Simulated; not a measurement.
# Sc3Bi: the cost of one run

Computed with an electronic-structure code (DFT PBE, scalar-relativistic, plane waves, PAW, unless a step's input says otherwise).

2 further runs of the same task are left out: 1 that didn't finish, 1 set aside as unsound or not needed.

### 1 The structure to begin with

Symmetry: P6_3/mmc, No. 194, hexagonal system. Conventional cell: a = 6.518 Å, b = 6.518 Å, c = 5.169 Å, α = 90.00°, β = 90.00°, γ = 120.00°. Around Sc (site symmetry mm2) lie 8 Sc at 3.19 to 3.29 Å and 4 Bi at 3.21 to 3.26 Å. Bi (site symmetry -6m2) has 12 Sc at 3.21 to 3.26 Å as nearest neighbours.

As a file:

```xyz
8
Lattice="6.5179 0.0000 0.0000 -3.2590 5.6447 0.0000 0.0000 0.0000 5.1689" Properties=species:S:1:pos:R:3 pbc="T T T"
Sc    1.6123    0.9309    3.8767
Sc    4.9056    0.9309    3.8767
Sc    3.2590    3.7830    3.8767
Sc    1.6467    4.7138    1.2922
Sc   -1.6467    4.7138    1.2922
Sc    0.0000    1.8617    1.2922
Bi    3.2590    1.8816    1.2922
Bi    0.0000    3.7631    3.8767
```

It goes back to an entry of the Materials Project, which need not be the stable form.

This cell was relaxed beforehand with the same method: volume 23.77 Å³/atom, gap on the mesh none (metal).

### 2 Level of theory: r2SCAN

input.yaml

```yaml
crystal:
  lattice:
    - [6.5179308226, 0.0, 0.0]
    - [-3.2589654113, 5.6446936725, 0.0]
    - [0.0, 0.0, 5.1688776482]
  atoms:
    - { symbol: Sc, position: [0.3298162729, 0.1649081364, 0.75] }
    - { symbol: Sc, position: [0.8350918636, 0.1649081364, 0.75] }
    - { symbol: Sc, position: [0.8350918636, 0.6701837271, 0.75] }
    - { symbol: Sc, position: [0.6701837271, 0.8350918636, 0.25] }
    - { symbol: Sc, position: [0.1649081364, 0.8350918636, 0.25] }
    - { symbol: Sc, position: [0.1649081364, 0.3298162729, 0.25] }
    - { symbol: Bi, position: [0.6666666667, 0.3333333333, 0.25] }
    - { symbol: Bi, position: [0.3333333333, 0.6666666667, 0.75] }
basis:
  ecutwfc: 500
kpoints:
  mp_grid: { grid: [6, 6, 8] }
  band_path:
    path:
      - [[0.0, 0.0, 0.0], [0.5, 0.0, 0.0], [0.33333333, 0.33333333, 0.0], [0.0, 0.0, 0.0], [0.0, 0.0, 0.5], [0.5, 0.0, 0.5], [0.33333333, 0.33333333, 0.5], [0.0, 0.0, 0.5]]
      - [[0.5, 0.0, 0.5], [0.5, 0.0, 0.0]]
      - [[0.33333333, 0.33333333, 0.5], [0.33333333, 0.33333333, 0.0]]
    npoints: 14
hamiltonian:
  xc: r2scan
scf:
  occupations: { method: gaussian, width: 0.1 }
  n_extra_bands: 20
output:
  forces: true
  stress: true
  eigenvalues: true
  populations: true
  dos: { projected: true, de: 0.02, nscf_kmesh: { grid: [9, 9, 12] } }
  bader: true
  write_density: true
  write_potential: true
  elf: true
  volumetric_format: npy
```

Run with:

```console
dft run input.yaml --threads 2 --pin off --max-ram 5120MiB --backend cpu --events-out ev --progress --plain --runs-dir out
```

What time and memory should one allow on 2 threads of Intel Xeon Platinum 8259CL at 2.50GHz (Skylake/Cascade Lake), shared host?

About 2.6 min, with a peak of 1.7 GiB.
